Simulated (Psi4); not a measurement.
**C2H6AlCl (SMILES [CH3][Al]([CH3])[Cl]) at wB97X/cc-pVDZ**

Aim: the vertical ionisation energy of C2H6AlCl at wB97X/cc-pVDZ, from 2 runs. 

Program for the calculation: Psi4 1.11.

2 further runs of the same task are left out: 2 set aside as unsound or not needed.

## 1. The system as given

C2H6AlCl has 10 atoms, charge 0, and is taken as a singlet. SMILES: `[CH3][Al]([CH3])[Cl]`. Geometry: relaxed at PBE0-D4/def2-TZVP.

Bond lengths: C1–Al2 1.942 Å, Al2–C3 1.942 Å, Al2–Cl4 2.114 Å, C1–H5 1.092 Å, C1–H6 1.095 Å, C1–H7 1.095 Å, C3–H8 1.095 Å, C3–H9 1.093 Å, C3–H10 1.094 Å. Some angles: C1–Al2–C3 125.8°, C1–Al2–Cl4 117.8°, C3–Al2–Cl4 116.4°, Al2–C1–H5 112.5°, Al2–C1–H6 110.7°, Al2–C1–H7 110.7°, Al2–C3–H8 110.7°, Al2–C3–H9 112.6°, Al2–C3–H10 110.7°, H5–C1–H6 108.1°.

## 2. A single-point energy at wB97X/cc-pVDZ

The input, c2h6alcl.xyz:

```xyz
10
C2H6AlCl
C     -0.517700     1.358200    -0.989200
Al    -0.252300    -0.446600    -0.322400
C      0.742200    -0.932200     1.273500
Cl    -1.112300    -2.038200    -1.415400
H     -1.121400     1.383800    -1.898300
H     -1.010200     1.981400    -0.235400
H      0.443800     1.835600    -1.206000
H      0.102400    -1.471200     1.979300
H      1.158700    -0.063300     1.788800
H      1.566900    -1.607500     1.025200
```

The input, run.py:

```python
import psi4

psi4.set_memory(1600000000)
psi4.set_num_threads(1)
psi4.core.set_output_file('output.dat', False)

with open('c2h6alcl.xyz') as f:
    atoms = ''.join(f.readlines()[2:])
m = psi4.geometry('0 1\n' + atoms + 'symmetry c1\nno_reorient\nno_com')

psi4.set_options(dict(puream=True, e_convergence=1e-09, d_convergence=1e-08, scf_type='pk', dft_radial_points=99, dft_spherical_points=590))

result, w = psi4.energy("wb97x/cc-pVDZ", return_wfn=True)
psi4.oeprop(w, "QUADRUPOLE", "MULLIKEN_CHARGES", "MAYER_INDICES", title="WB97X")
print(f'total energy {result:.8f} hartree = {result * 27.211386:.5f} eV')
```

Run with:

```bash
python run.py
```

output.dat:

```text
[...]
  Running in c1 symmetry.
[...]
  Nuclear repulsion =  189.762243294910661
[...]
  Multiplicity = 1
[...]
  Nalpha       = 24
  Nbeta        = 24
[...]
    Number of basis functions: 94
[...]
   @RKS iter   1:  -782.25991709967570   -6.39325e-01   7.28650e-03 DIIS/ADIIS
[...]
   @RKS iter  11:  -782.51134177164158   -4.54747e-13   5.55142e-09 DIIS
[...]
    Orbital Energies [Eh]
    ---------------------
    Doubly Occupied:
       1A   -101.478196     2A    -56.079247     3A    -10.248987
       4A    -10.248539     5A     -9.517365     6A     -7.274846
       7A     -7.271387     8A     -7.270318     9A     -4.258165
      10A     -2.812447    11A     -2.807348    12A     -2.803032
      13A     -0.920442    14A     -0.816213    15A     -0.806854
      16A     -0.519565    17A     -0.509293    18A     -0.507177
      19A     -0.501430    20A     -0.499129    21A     -0.425242
      22A     -0.424456    23A     -0.420699    24A     -0.374876
[...]
  @RKS Final Energy:  -782.51134177164158
   => Energetics <=
    Nuclear Repulsion Energy =            189.7622432949106610
    One-Electron Energy =               -1456.9269316384243211
    Two-Electron Energy =                 529.1089600427545747
    DFT Exchange-Correlation Energy =     -44.4556134708824118
    Empirical Dispersion Energy =           0.0000000000000000
    VV10 Nonlocal Energy =                  0.0000000000000000
    Total Energy =                       -782.5113417716415825
[...]
 Multipole Moments:
 ------------------------------------------------------------------------------------
     Multipole            Electronic (a.u.)      Nuclear  (a.u.)        Total (a.u.)
 ------------------------------------------------------------------------------------
 L = 1.  Multiply by 2.5417464519 to convert [e a0] to [Debye]
 Dipole X            :         37.5943334          -37.2310062            0.3633272
 Dipole Y            :         68.3941531          -67.7285402            0.6656128
 Dipole Z            :         47.8823684          -47.4200315            0.4623369
 Magnitude           :                                                    0.8881456
 L = 2.  Multiply by 1.3450342976 to convert [e a0^2] to [Debye ang]
 Quadrupole XX       :       -146.7158482          118.0472723          -28.6685759
 Quadrupole XY       :        -95.1452883           93.3964312           -1.7488572
[...]
  Mulliken Charges: (a.u.)
   Center  Symbol    Alpha    Beta     Spin     Total
       1     C     3.13094  3.13094  0.00000 -0.26187
       2    AL     6.26551  6.26551  0.00000  0.46898
       3     C     3.13153  3.13153  0.00000 -0.26307
       4    CL     8.63308  8.63308  0.00000 -0.26615
       5     H     0.47144  0.47144  0.00000  0.05712
       6     H     0.47381  0.47381  0.00000  0.05239
       7     H     0.47370  0.47370  0.00000  0.05261
       8     H     0.47153  0.47153  0.00000  0.05693
       9     H     0.47692  0.47692  0.00000  0.04616
      10     H     0.47154  0.47154  0.00000  0.05691
[...]
```

The script printed:

```text
total energy -782.51134177 hartree = -21293.21817 eV
```

Run time: 32 s. Hardware: 1 thread of Intel Xeon 6975P-C (Granite Rapids), shared host; peak memory 0.97 GiB.

## 3. The doublet cation: energy and gradient at U-wB97X/cc-pVDZ

The input, input.inp:

```
memory 1600 MB

molecule molecule1 {
  1 2
  C     -0.97831121     2.56662602    -1.86931708
  Al    -0.47677790    -0.84395169    -0.60924770
  C      1.40255473    -1.76160269     2.40656622
  Cl    -2.10194237    -3.85163979    -2.67471836
  H     -2.11913888     2.61500301    -3.58726710
  H     -1.90900133     3.74430334    -0.44484153
  H      0.83866045     3.46878127    -2.27900971
  H      0.19350796    -2.78016507     3.74033492
  H      2.18962566    -0.11961966     3.38034209
  H      2.96101186    -3.03773475     1.93734722
  units bohr
  symmetry c1
  no_reorient
  no_com
}

set globals {
  basis                cc-pVDZ
  reference            uks
  puream               true
  e_convergence        1e-09
  d_convergence        1e-08
  scf_type             pk
  dft_radial_points    99
  dft_spherical_points 590
  maxiter              100
}

energy_value, wavefunction = gradient('wb97x', return_wfn=True)
```

Run with:

```bash
psi4 -i input.inp -o input.out -n 1
```

input.out, cut to the lines that bear on the results:

```text
[...]
  Running in c1 symmetry.
[...]
  Nuclear repulsion =  189.762243346640474
[...]
  Multiplicity = 2
[...]
  Nalpha       = 24
  Nbeta        = 23
[...]
    Number of basis functions: 94
[...]
   @UKS iter   1:  -781.91019647676512   -2.89605e-01   6.49473e-03 DIIS/ADIIS
[...]
   @UKS iter  18:  -782.13706964734422   -3.29692e-11   9.53748e-09 DIIS
[...]
   @S^2 Observed:                7.677992135E-01
[...]
  @UKS Final Energy:  -782.13706964734422
   => Energetics <=
    Nuclear Repulsion Energy =            189.7622433466404743
    One-Electron Energy =               -1446.0406408600224495
    Two-Electron Energy =                 518.4242356267926652
    DFT Exchange-Correlation Energy =     -44.2829077607547816
    Empirical Dispersion Energy =           0.0000000000000000
    VV10 Nonlocal Energy =                  0.0000000000000000
    Total Energy =                       -782.1370696473442194
[...]
 Multipole Moments:
 ------------------------------------------------------------------------------------
     Multipole            Electronic (a.u.)      Nuclear  (a.u.)        Total (a.u.)
 ------------------------------------------------------------------------------------
 L = 1.  Multiply by 2.5417464519 to convert [e a0] to [Debye]
 Dipole X            :         37.3100484          -37.2310062            0.0790422
 Dipole Y            :         67.8707159          -67.7285403            0.1421756
 Dipole Z            :         47.5213152          -47.4200315            0.1012837
 Magnitude           :                                                    0.1916245
[...]
  -Total Gradient:
     Atom            X                  Y                   Z
    ------   -----------------  -----------------  -----------------
       1        0.000237410542    -0.043648547824     0.006729592263
       2        0.017697874311     0.032361371474     0.022546258565
       3       -0.023951204444     0.002715517059    -0.037258454330
       4       -0.005581612035    -0.010329060831    -0.007090907933
       5        0.005023629559     0.014241848147     0.005366232594
       6        0.003028200891     0.004563490442    -0.010187084115
       7       -0.009869269301     0.005923883767    -0.001628024196
       8        0.014370407888     0.001132394338     0.003793842461
       9        0.001194111216    -0.009623592838     0.003217468820
      10       -0.002138887038     0.002700648002     0.014528882537
[...]
```

It took 91 s on 1 thread of Intel Xeon 6975P-C (Granite Rapids), shared host; peak memory 0.97 GiB.

## 4. What came out

Level: wB97X/cc-pVDZ.

| quantity | value |
| --- | --- |
| singlet C2H6AlCl: total energy | -782.51134 Eh |
| singlet C2H6AlCl: dipole moment | 2.26 D |
| singlet C2H6AlCl: HOMO energy | -10.20 eV |
| singlet C2H6AlCl: LUMO energy | 1.37 eV |
| singlet C2H6AlCl: HOMO–LUMO gap | 11.58 eV |
| doublet cation: total energy | -782.13707 Eh |
| doublet cation: HOMO energy (highest over α and β) | -16.31 eV |
| doublet cation: LUMO energy (lowest over α and β) | -10.14 eV |
| doublet cation: ⟨S²⟩ | 0.768 |
| doublet cation: largest force on an atom | 2.282 eV/Å |
| vertical ionisation energy (to the doublet cation) | 10.184 eV |

In words: Removing an electron at fixed nuclei costs 10.18 eV (235 kcal/mol). −ε(HOMO) before ionisation, 10.20 eV, is 0.02 eV above this ionisation energy.
